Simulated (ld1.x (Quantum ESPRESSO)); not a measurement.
**S: generating and testing a PAW potential**

Aim: build the potential from the settings below, then test how well it stands in for the atom: other configurations, scattering, ghost states and the plane-wave cutoff that it needs.

Method: ld1.x (Quantum ESPRESSO) 7.5, PBE, scalar-relativistic.

**1. The design**

The settings as typed:

- element: sulfur (S, Z = 16)
- type: PAW
- frozen core: [He]
- valence charge: 14
- reference configuration: 2s2 2p6 3s1 3p5
- partial waves: 2s (bound): rcut 0.65, rcutus 0.70 bohr; 3s (bound): rcut 0.65, rcutus 0.70 bohr; 2p (bound): rcut 0.70, rcutus 0.90 bohr; 3p (bound): rcut 0.70, rcutus 0.90 bohr
- local potential: all-electron potential smoothed inside 0.60 bohr (lloc = -2)
- core correction: Bessel-smoothed model core, default radius (core density twice the valence density)
- augmentation charge: PSQ, inside the norm-conserving radii

The outer shells as boxes (Hund's rule for the drawing; the calculation is spin-unpolarised):

```
[He] core
2s [↑↓]
2p [↑↓][↑↓][↑↓]
3s [↑ ]
3p [↑↓][↑↓][↑ ]
```

An earlier all-electron run gives the scale for the radii.

All-electron outer shells of the reference configuration (PBE, scalar-relativistic, ld1.x):

| shell | level (eV) | outermost node (bohr) | outermost maximum (bohr) |
| --- | --- | --- | --- |
| 1s | -2407.41 | – | 0.06 |
| 2s | -213.15 | 0.13 | 0.39 |
| 2p | -157.93 | – | 0.33 |
| 3s | -17.93 | 0.60 | 1.40 |
| 3p | -7.56 | 0.58 | 1.59 |

**2. Generation**

The input, S.in:

```
 &input
   title='S', zed=16., rel=1, dft='PBE', iswitch=3,
   config='[Ne] 3s1 3p5',
   nld=2, rlderiv=1.00, eminld=-18.0, emaxld=5.0, deld=0.04
 /
 &inputp
   pseudotype=3, lpaw=.true., tm=.true., lloc=-2, rcloc=0.60,
   nlcc=.true., new_core_ps=.true.,
   which_augfun='PSQ', rmatch_augfun_nc=.true.,
   file_pseudopw='S.UPF', file_wfcaegen='ae.wfc', file_wfcncgen='nc.wfc', file_beta='beta', file_chi='chi', file_wfcusgen='us.wfc'
 /
4
2S  1  0   2.00   0.00  0.65  0.70  0.0
3S  2  0   1.00   0.00  0.65  0.70  0.0
2P  2  1   6.00   0.00  0.70  0.90  0.0
3P  3  1   5.00   0.00  0.70  0.90  0.0
 &test
   configts(1)='2s2 2p6 3s1 3p5'
 /
```

Command:

```sh
ld1.x < S.in > S.out
```

Output in S.out (without the banner and most projector matrices):

```text
     Program LD1 v.7.5
     --------------------------- All-electron run ----------------------------

     S
     scalar relativistic calculation

     atomic number is 16.00
     dft =PBE   lsd =0 sic =0 latt =0  beta=0.20 tr2=1.0E-14
     Exchange-correlation= PBE
                           (   1   4   3   4   0   0   0)
     mesh =1151 r(mesh) =  99.72449 a.u. xmin = -7.00 dx = 0.01250
     1 Ry =  13.60569312 eV, c = 137.03599908

     n l     nl                  e(Ry)          e(Ha)          e(eV)
     1 0     1S 1( 2.00)      -176.9413       -88.4707     -2407.4092
     2 0     2S 1( 2.00)       -15.6663        -7.8331      -213.1506
     2 1     2P 1( 6.00)       -11.6079        -5.8040      -157.9341
     3 0     3S 1( 1.00)        -1.3180        -0.6590       -17.9325
     3 1     3P 1( 5.00)        -0.5557        -0.2778        -7.5604

     final scf error:  3.6E-15 reached in  24 iterations

     Etot =    -797.335435 Ry,    -398.667718 Ha,  -10848.301248 eV

     Ekin =     800.362656 Ry,     400.181328 Ha,   10889.488681 eV
     Encl =   -1900.086539 Ry,    -950.043269 Ha,  -25851.994353 eV
     Eh   =     353.219297 Ry,     176.609649 Ha,    4805.793361 eV
     Exc  =     -50.830849 Ry,     -25.415425 Ha,    -691.588937 eV

     normalization and overlap integrals

     s(1S/1S) =  1.000000  <r> =   0.0969  <r2> =    0.0126  r(max) =   0.0633
     s(2S/2S) =  1.000000  <r> =   0.4789  <r2> =    0.2729  r(max) =   0.3877
     s(2P/2P) =  1.000000  <r> =   0.4424  <r2> =    0.2447  r(max) =   0.3254
     s(3S/3S) =  1.000000  <r> =   1.6813  <r2> =    3.2873  r(max) =   1.4048
     s(3P/3P) =  1.000000  <r> =   2.0354  <r2> =    4.9799  r(max) =   1.5919

     ------------------------ End of All-electron run ------------------------

     --------------------- Generating PAW atomic setup --------------------

      Generating local potential from pseudized AE potential:
      Matching radius rcloc =   0.6000
      Enforcing V''(0)=0 (lloc=-2)

      Local pseudo, rcloc= 0.593 Estimated cut-off energy=    84.97 Ry

      Computing core charge for nlcc:

       r > 0.13 : true rho core
      Core charge pseudized with two Bessel functions
      Integrated core pseudo-charge :   1.67
      Wfc-us  2S rcutus= 0.706  Estimated cut-off energy=   102.81 Ry
      Wfc-us  3S rcutus= 0.706  Estimated cut-off energy=   203.68 Ry
      Wfc-us  2P rcutus= 0.907  Estimated cut-off energy=   102.88 Ry
      Wfc-us  3P rcutus= 0.907  Estimated cut-off energy=   200.31 Ry

     Required augmentation: PSQ   radius:    0.900000

     Q pseudized with Bessel functions
     Expected ecutrho=     706.9897 due to l1=  0   l2=  1

     Estimated PAW energy = -322.954819 Ryd

     The PAW screened D coefficients
     2.12161     1.20381     0.00000     0.00000
     1.20381     0.24451     0.00000     0.00000
     0.00000     0.00000   -10.41856    -1.33300
     0.00000     0.00000    -1.33300    -4.50528

     The PAW descreened D coefficients (US)
    -3.09632    -1.80909     0.00000     0.00000
    -1.80909    -2.28980     0.00000     0.00000
     0.00000     0.00000     5.78412    -2.64069
     0.00000     0.00000    -2.64069   -10.49466

     ------------------- End of pseudopotential generation -------------------

     [... the all-electron block is printed once more ...]


     Computing logarithmic derivative in   0.99619
     Computing logarithmic derivative in   0.99619
     Computing the partial wave expansion
     R is outside the sphere for l=    0 j= 0.00
     R is outside the sphere for l=    0 j= 0.00
     R is outside the sphere for l=    1 j= 0.00
     R is outside the sphere for l=    1 j= 0.00

     ---------------------- Testing the pseudopotential ----------------------

     S
     scalar relativistic calculation

     atomic number is 16.00   valence charge is 14.00
     dft = SLA  PW   PBX  PBC   lsd =0 sic =0 latt =0  beta=0.20 tr2=1.0E-14
     mesh =1151 r(mesh) =  99.72449 xmin = -7.00 dx = 0.01250

     n l     nl             e AE (Ry)        e PS (Ry)    De AE-PS (Ry)
     1 0     2S   1( 2.00)      -15.66628      -15.66569       -0.00059
     2 1     2P   1( 6.00)      -11.60794      -11.60728       -0.00066
     2 0     3S   1( 1.00)       -1.31802       -1.31794       -0.00008
     3 1     3P   1( 5.00)       -0.55568       -0.55565       -0.00003

     eps = 5.1E-16  iter = 13

     Etot =    -797.335435 Ry,    -398.667718 Ha,  -10848.301248 eV
     Etotps =  -322.954547 Ry,    -161.477273 Ha,   -4394.020453 eV

     Ekin =     311.314197 Ry,     155.657099 Ha,    4235.645432 eV
     Encl =    -790.244704 Ry,    -395.122352 Ha,  -10751.826932 eV
     Ehrt =     206.807794 Ry,     103.403897 Ha,    2813.763379 eV
     Ecxc =     -50.831834 Ry,     -25.415917 Ha,    -691.602331 eV
     (Ecc =     -13.242421 Ry,      -6.621210 Ha,    -180.172312 eV)

     ---------------------- End of pseudopotential test ----------------------
```

It took 2 s on 1 thread of Neoverse-N1, shared host. This counts the later configuration tests of the new file too.

All-electron and pseudo partial waves u(r) = r·R(r), from the program's wave files:

| r (bohr) | 2s AE | 2s PS |
| --- | --- | --- |
| 0.045 | -0.7028 | 0.3181 |
| 0.090 | -0.4722 | 0.6215 |
| 0.135 | 0.0349 | 0.8965 |
| 0.180 | 0.5443 | 1.1316 |
| 0.225 | 0.9548 | 1.3185 |
| 0.270 | 1.2425 | 1.4524 |
| 0.315 | 1.4158 | 1.5320 |
| 0.360 | 1.4954 | 1.5601 |
| 0.405 | 1.5038 | 1.5420 |
| 0.450 | 1.4616 | 1.4861 |
| 0.495 | 1.3853 | 1.4015 |
| 0.540 | 1.2883 | 1.2983 |
| 0.585 | 1.1805 | 1.1853 |
| 0.630 | 1.0688 | 1.0703 |
| 0.675 | 0.9584 | 0.9585 |
| 0.720 | 0.8525 | 0.8525 |
| 0.765 | 0.7532 | 0.7532 |
| 0.810 | 0.6616 | 0.6616 |
| 0.855 | 0.5784 | 0.5784 |
| 0.900 | 0.5035 | 0.5035 |
| 0.945 | 0.4368 | 0.4368 |
| 0.990 | 0.3777 | 0.3777 |
| 1.035 | 0.3260 | 0.3260 |
| 1.080 | 0.2806 | 0.2806 |
| 1.125 | 0.2411 | 0.2411 |
| 1.170 | 0.2067 | 0.2067 |

(Continued in part 2 of 2.)
